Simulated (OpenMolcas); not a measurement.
# HF/STO-3G run of InNH4 (InH2(NH2))

Aim: energy and forces of InNH4 (InH2(NH2)). 

The results are computed with OpenMolcas 26.06.

5 further runs of the same task are left out: 2 that didn't finish, 3 set aside as unsound or not needed.

**1. The structure to begin with**

InNH4: 6 atoms, total charge 0, spin state singlet. SMILES: `[H][In]([H])[NH2]`. The shape comes from GFN2-xTB, which is rough for such elements, and wasn't checked as a minimum.

Bond lengths: In1–N4 2.019 Å, In1–H2 1.708 Å, In1–H3 1.708 Å, N4–H5 1.014 Å, N4–H6 1.015 Å. Angles: In1–N4–H5 116.9°, In1–N4–H6 117.2°, H2–In1–N4 120.5°, H3–In1–N4 120.1°, H5–N4–H6 107.7°, H2–In1–H3 119.0°.

**2. Energy and forces at HF/STO-3G**

The input, input.xyz:

```xyz
6

In     0.457130     0.753190    -0.013990
H      2.130310     0.765100     0.331290
H     -0.322920     2.228340    -0.378410
N     -0.627270    -0.933080     0.227780
H     -1.497440    -0.996590    -0.289370
H     -0.139810    -1.816960     0.122700
```

The input, mol.input:

```
&GATEWAY
BasLib=$CurrDir
Coord=input.xyz
Basis=STO-3G
Group=NoSym
&SEWARD
&SCF
Thresholds=1e-10 1e-07 1e-07 1e-05
PrOrbitals=1 2
&ALASKA
```

The basis set STO-3G is read from a file made from the Basis Set Exchange's data (not shown).

Command:

```bash
$ export MOLCAS_MEM=1860
$ pymolcas mol.input > mol.log
```

The log of the run:

```text
--- Start Module: gateway ---
[...]
--- Stop Module: gateway /rc=_RC_ALL_IS_WELL_ ---
[...]
      Basis functions           36
[...]
--- Start Module: scf ---
[...]
       Convergence after  13 Iterations
[...]
::    Total SCF energy                              -5738.9331862893
[...]
      Total spin, S                                     0.0000000000
[...]
      Total electronic charge=   60.000000
      Total            charge=   -0.000000
[...]
      Dipole Moment (debye):
      Origin of the operator (angstrom)=    0.3303    0.5541    0.0103
                   X=  1.9333E-01               Y= -2.9077E-01               Z= -1.1940E+00           Total=  1.2440E+00
      Quadrupole Moment (debye*angstrom):
[...]
--- Stop Module: scf /rc=_RC_ALL_IS_WELL_ ---
[...]
--- Start Module: alaska ---
[...]
 *              Molecular gradients               *
 **************************************************
  Irreducible representation: a
 ------------------------------------------------------------------------------------------
                              X                       Y                       Z
 ------------------------------------------------------------------------------------------
  IN1               2.38515078850199E-03   -8.12703953901206E-04   -9.80371380069078E-03
  H2                3.00685765262827E-02    4.25410401098458E-03    6.94651363199861E-03
  H3               -1.10020181921522E-02    2.85431507766383E-02   -4.78757923359785E-03
  N4               -3.12291739354187E-02   -4.96273717473592E-02    2.58965786466536E-03
  H5                8.95531366532065E-03    6.72538179837545E-03    3.71535135498746E-03
  H6                8.22151147502170E-04    1.09174391152864E-02    1.33977018263642E-03
 ------------------------------------------------------------------------------------------
--- Stop Module: alaska /rc=_RC_ALL_IS_WELL_ ---
[...]
```

It took 10 s on 1 thread of Intel Xeon at 2.50GHz (Skylake/Cascade Lake), shared host; peak memory 0.37 GiB.

**3. Summary of results**

At HF/STO-3G:

| quantity | value |
| --- | --- |
| total energy | -5738.93319 Eh |
| dipole moment | 1.24 D |
| HOMO energy | -7.40 eV |
| LUMO energy | 6.39 eV |
| HOMO–LUMO gap | 13.79 eV |
| largest force on an atom | 3.018 eV/Å |

Mulliken charges run from -0.58 on N4 to +0.75 on In1. The largest force is 3.02 eV/Å: the shape isn't a stationary point for this species at this level. Relativity is left out although the molecule holds a heavy atom.
